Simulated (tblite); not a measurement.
**doublet C2H5Ga+ at 3 levels**

We compute a comparison of 3 runs (IPEA1-xTB, GFN2-xTB, GFN1-xTB) of doublet C2H5Ga+. 

The calculation is run with tblite 0.8.0.

9 further runs of the same task are left out: 9 set aside as unsound or not needed.

## Step 1: The molecule

C2H5Ga+ has 8 atoms, charge +1, and is taken as a doublet. SMILES of the parent species: `[H][Ga]([H])[CH]=C`. The shape comes from GFN2-xTB, which is rough for such elements, and wasn't checked as a minimum. That shape belongs to the parent species and isn't relaxed for this state.

Bond lengths: Ga1–C4 2.008 Å, C4–C5 1.330 Å, Ga1–H2 1.583 Å, Ga1–H3 1.581 Å, C4–H6 1.089 Å, C5–H7 1.087 Å, C5–H8 1.082 Å. Angles: Ga1–C4–C5 116.3°, Ga1–C4–H6 124.3°, C5–C4–H6 119.4°, H2–Ga1–C4 125.8°, H3–Ga1–C4 117.2°, C4–C5–H7 120.3°, C4–C5–H8 124.0°, H2–Ga1–H3 116.9°, H7–C5–H8 115.7°.

## Step 2: Energy and gradient at IPEA1-xTB (run 1)

File xtb_job.py:

```python
"""IPEA1-xTB energy and gradient with ASE"""
import json
import numpy as np
from ase import Atoms
from ase.units import Bohr
from tblite.ase import TBLite
from ase.units import Hartree
from ase.units import Debye

system = Atoms(["Ga", "H", "H", "C", "C", "H", "H", "H"], positions=Bohr * np.array([
    [1.641605, 2.168952, -0.693189],
    [3.950246, 3.043876, -2.383852],
    [0.409541, 4.229925, 1.084249],
    [0.149326, -1.317725, -0.603730],
    [-1.768519, -1.667438, 0.982355],
    [0.812185, -2.893227, -1.750907],
    [-2.450824, -0.114971, 2.142779],
    [-2.743580, -3.449393, 1.222313],
]))
start = system.get_positions()

system.calc = TBLite(
    method="IPEA1-xTB",
    charge=1,
    multiplicity=2,
    accuracy=0.1,
    spin_polarization=1.0,
)
print(f"Energy: {system.get_potential_energy() / Hartree:.6f} Eh")
print(f"Dipole: {np.linalg.norm(system.get_dipole_moment()) / Debye:.4f} D")
print("Charges:", np.round(system.get_charges(), 4))
print("Forces (eV/angstrom):")
for a, F in zip(system, system.get_forces()):
    print(f"{a.symbol:<2} {F[0]:11.6f} {F[1]:11.6f} {F[2]:11.6f}")
json.dump(dict(energy=system.get_potential_energy(), forces=system.get_forces().tolist(), dipole=system.get_dipole_moment().tolist(), charges=system.get_charges().tolist(),
               symbols=system.get_chemical_symbols(), start=start.tolist(), final=system.positions.tolist()), open("results.json", "w"))
```

Launch:

```console
$ python xtb_job.py
```

Output:

```text
------------------------------------------------------------
  cycle        total energy    energy error   density error
------------------------------------------------------------
      1     -8.279499470783  -8.4474485E+00   3.5708411E-01
      2     -8.260273321549   1.9226149E-02   1.9488040E-01
      3     -8.307270971461  -4.6997650E-02   2.0286509E-01
      4     -8.422645775105  -1.1537480E-01   9.1701464E-02
      5     -8.466569227821  -4.3923453E-02   4.7102170E-02
      6     -8.464670695170   1.8985327E-03   4.6461820E-02
      7     -8.470514167930  -5.8434728E-03   2.2555235E-02
      8     -8.471611932205  -1.0977643E-03   6.8497083E-03
      9     -8.471737216836  -1.2528463E-04   3.1370068E-03
     10     -8.471763858337  -2.6641501E-05   1.0726945E-03
     11     -8.471766457493  -2.5991556E-06   4.3506900E-04
     12     -8.471766883905  -4.2641276E-07   1.5504003E-04
     13     -8.471766880291   3.6145735E-09   1.4208385E-04
     14     -8.471766946143  -6.5852293E-08   1.1165289E-05
     15     -8.471766946150  -6.7537087E-12   7.5133878E-06
     16     -8.471766946284  -1.3426060E-10   3.7359314E-06
     17     -8.471766946315  -3.1166181E-11   1.0464489E-06
------------------------------------------------------------

 total:                                   0.007 sec
Energy: -8.471767 Eh
Dipole: 1.1831 D
Charges: [0.3464 0.0863 0.0212 0.0261 0.0245 0.1723 0.1418 0.1815]
Forces (eV/angstrom):
Ga    0.610121    2.207637    0.231422
H    -0.486956   -0.852885    0.124939
H     0.076869   -0.827980   -0.352811
C    -1.691860   -1.977004    0.810692
C     1.388820    1.458333   -0.715155
H     0.586519    0.482558   -0.350790
H    -0.401705   -0.233417    0.273210
H    -0.081809   -0.257243   -0.021507
```

Wall time 0.21 s (1 thread of Intel Xeon at 2.70GHz, shared host).

## Step 3: Energy and gradient at GFN2-xTB (run 2)

File geom.xyz:

```xyz
8
start geometry
Ga     0.868700     1.147760    -0.366820
H      2.090380     1.610750    -1.261480
H      0.216720     2.238380     0.573760
C      0.079020    -0.697310    -0.319480
C     -0.935860    -0.882370     0.519840
H      0.429790    -1.531030    -0.926540
H     -1.296920    -0.060840     1.133910
H     -1.451840    -1.825340     0.646820
```

File xtb_job.py:

```python
"""GFN2-xTB energy and gradient"""
import json
import numpy as np
from tblite.interface import Calculator
from tblite.interface import symbols_to_numbers

symbols = list(map(str, np.loadtxt("geom.xyz", skiprows=2, usecols=0, dtype=str, ndmin=1)))
numbers = np.array(symbols_to_numbers(symbols))
positions = np.loadtxt("geom.xyz", skiprows=2, usecols=(1, 2, 3), ndmin=2) / 0.52917721

calc = Calculator("GFN2-xTB", numbers, positions, charge=1, uhf=1)
calc.set("verbosity", 0)
calc.set("accuracy", 0.1)
wfn = calc.singlepoint()

print(f"Total energy: {wfn.get('energy') * 627.5095:.8f} kcal/mol")
eps = np.atleast_2d(wfn.get("orbital-energies")) * 27.211386
occ = np.atleast_2d(wfn.get("orbital-occupations"))
filled = occ.sum(axis=0) if eps.shape[0] == 1 else occ[0]
homo = np.nonzero(filled > 0.5)[0].max()
print("  MO   occupation   energy/eV")
for i in range(max(0, homo - 4), min(eps.shape[1], homo + 5)):
    print(f"{i + 1:4d} {filled[i]:10.4f} {eps[0, i]:12.4f}")
mu = wfn.get("dipole") * 2.541746
print(f"|mu|: {np.linalg.norm(mu):.4f} D, components " + " ".join(f"{c:.4f}" for c in mu))
q = wfn.get("charges")
g = wfn.get("gradient")
print("atom     charge      dE/dx        dE/dy        dE/dz   (Eh/bohr)")
for i, s in enumerate(symbols):
    print(f"{s:<2}{i + 1:<3} {q[i]:9.4f} {g[i, 0]:12.7f} {g[i, 1]:12.7f} {g[i, 2]:12.7f}")
print(f"gradient norm {np.linalg.norm(g):.6f} Eh/bohr")
out = {k: np.asarray(wfn.get(k)).tolist() for k in ("energy", "gradient", "charges", "dipole", "orbital-energies", "orbital-occupations")}
out.update(symbols=symbols, positions=(positions * 0.529177210903).tolist())
json.dump(out, open("results.json", "w"))
```

Launch:

```console
$ python xtb_job.py
```

Output:

```text
Total energy: -4665.59654576 kcal/mol
  MO   occupation   energy/eV
   4     2.0000     -19.5822
   5     2.0000     -18.6184
   6     2.0000     -17.9910
   7     1.8613     -16.8207
   8     1.1387     -16.7263
   9     0.0000     -12.7105
  10     0.0000     -11.3100
  11     0.0000      -9.9076
  12     0.0000      -8.2379
|mu|: 1.1158 D, components 0.8575 0.2911 -0.6519
atom     charge      dE/dx        dE/dy        dE/dz   (Eh/bohr)
Ga1      0.3842   -0.0080632   -0.0186157    0.0005947
H 2      0.0873   -0.0033911    0.0026841    0.0038954
H 3      0.0391    0.0037231    0.0004741   -0.0030847
C 4     -0.0347    0.0332698    0.0349179   -0.0173486
C 5     -0.0394   -0.0236658   -0.0179510    0.0146337
H 6      0.1896   -0.0081004   -0.0056119    0.0052673
H 7      0.1754    0.0048262    0.0007548   -0.0039380
H 8      0.1985    0.0014014    0.0033477   -0.0000197
gradient norm 0.066109 Eh/bohr
```

Run time: 0.17 s. Hardware: 1 thread of Intel Xeon at 2.70GHz, shared host.

## Step 4: Energy and forces at GFN1-xTB (run 3)

File calc.py:

```python
import json
import numpy as np
from tblite.interface import Calculator

symbols = ["Ga", "H", "H", "C", "C", "H", "H", "H"]
numbers = np.array([31, 1, 1, 6, 6, 1, 1, 1])
positions = np.array([  # bohr
    [1.641605, 2.168952, -0.693189],
    [3.950246, 3.043876, -2.383852],
    [0.409541, 4.229925, 1.084249],
    [0.149326, -1.317725, -0.603730],
    [-1.768519, -1.667438, 0.982355],
    [0.812185, -2.893227, -1.750907],
    [-2.450824, -0.114971, 2.142779],
    [-2.743580, -3.449393, 1.222313],
])

tb = Calculator("GFN1-xTB", numbers, positions, charge=1, uhf=1)
tb.set("accuracy", 0.1)
result = tb.singlepoint()

print(f"E(total): {result.get('energy'):.8f} Eh")
eps = np.atleast_2d(result.get("orbital-energies")) * 27.211386
occ = np.atleast_2d(result.get("orbital-occupations"))
filled = occ.sum(axis=0) if eps.shape[0] == 1 else occ[0]
homo = np.nonzero(filled > 0.5)[0].max()
print("  MO   occupation   energy/eV")
for i in range(max(0, homo - 4), min(eps.shape[1], homo + 5)):
    print(f"{i + 1:4d} {filled[i]:10.4f} {eps[0, i]:12.4f}")
mu = result.get("dipole") * 2.541746
print(f"dipole: {np.linalg.norm(mu):.4f} D, components " + " ".join(f"{c:.4f}" for c in mu))
q = result.get("charges")
g = result.get("gradient")
print("atom     charge      dE/dx        dE/dy        dE/dz   (Eh/bohr)")
for i, s in enumerate(symbols):
    print(f"{s:<2}{i + 1:<3} {q[i]:9.4f} {g[i, 0]:12.7f} {g[i, 1]:12.7f} {g[i, 2]:12.7f}")
print(f"gradient norm {np.linalg.norm(g):.6f} Eh/bohr")
out = {k: np.asarray(result.get(k)).tolist() for k in ("energy", "gradient", "charges", "dipole", "orbital-energies", "orbital-occupations")}
out.update(symbols=symbols, positions=(positions * 0.529177210903).tolist())
json.dump(out, open("results.json", "w"))
```

Launch:

```console
$ python calc.py
```

Output:

```text
------------------------------------------------------------
  cycle        total energy    energy error   density error
------------------------------------------------------------
      1     -7.508985250696  -7.6224005E+00   5.4344451E-01
      2     -7.616718092027  -1.0773284E-01   2.6971517E-01
      3     -7.578181367345   3.8536725E-02   2.2796792E-01
      4     -7.645799268491  -6.7617901E-02   5.7965758E-02
      5     -7.653368341792  -7.5690733E-03   1.9959390E-02
      6     -7.654068558511  -7.0021672E-04   1.1510191E-02
      7     -7.654236784298  -1.6822579E-04   5.2300130E-03
      8     -7.654251041550  -1.4257252E-05   4.7134066E-03
      9     -7.654286348530  -3.5306980E-05   2.2864354E-03
     10     -7.654283467814   2.8807166E-06   2.0290095E-03
     11     -7.654265724554   1.7743260E-05   3.0152679E-03
     12     -7.654291607295  -2.5882742E-05   1.1145679E-03
     13     -7.654295629971  -4.0226756E-06   4.1956971E-05
     14     -7.654295631080  -1.1089911E-09   3.4908188E-05
     15     -7.654295634862  -3.7817509E-09   9.2168962E-06
     16     -7.654295635136  -2.7443470E-10   9.1715811E-07
------------------------------------------------------------

 total:                                   0.004 sec
E(total): -7.65429564 Eh
  MO   occupation   energy/eV
   4     2.0000     -20.2909
   5     2.0000     -19.5629
   6     2.0000     -18.4550
   7     1.9473     -17.5235
   8     1.0527     -17.3741
   9     0.0000     -13.1692
  10     0.0000     -10.4587
  11     0.0000      -9.9095
  12     0.0000      -9.4741
dipole: 1.5795 D, components 1.2139 0.2758 -0.9723
atom     charge      dE/dx        dE/dy        dE/dz   (Eh/bohr)
Ga1      0.6073   -0.0095048   -0.0297212   -0.0019912
H 2      0.0228    0.0040131    0.0109961    0.0003405
H 3     -0.0299    0.0010423    0.0097987    0.0024977
C 4     -0.0001    0.0286424    0.0287171   -0.0154195
C 5      0.0163   -0.0223127   -0.0191572    0.0129977
H 6      0.1291   -0.0080926   -0.0066782    0.0048789
H 7      0.1075    0.0054067    0.0022680   -0.0039540
H 8      0.1470    0.0008055    0.0037766    0.0006499
gradient norm 0.065833 Eh/bohr
```

Wall time 0.15 s (1 thread of Intel Xeon at 2.70GHz, shared host).

## Step 5: All runs side by side

```tsv
run	level	spin polarization	energy (Eh)	largest force (eV/Å)	wall time
1	IPEA1-xTB	1	-8.471767	2.725	0.21 s
2	GFN2-xTB	–	-7.435101	2.636	0.17 s
3	GFN1-xTB	–	-7.654296	2.231	0.15 s
```

## Step 6: Summary of results

| quantity | value |
| --- | --- |
| run 3: total energy | -7.65430 Eh |
| run 3: HOMO energy (as the program lists it) | -17.37 eV |
| run 3: LUMO energy (as the program lists it) | -13.17 eV |
| run 3: largest force on an atom | 2.231 eV/Å |

What this shows: Force-field and semi-empirical energies have zeros of their own, so their totals don't compare. All runs together took 0.53 s, the longest 0.21 s.
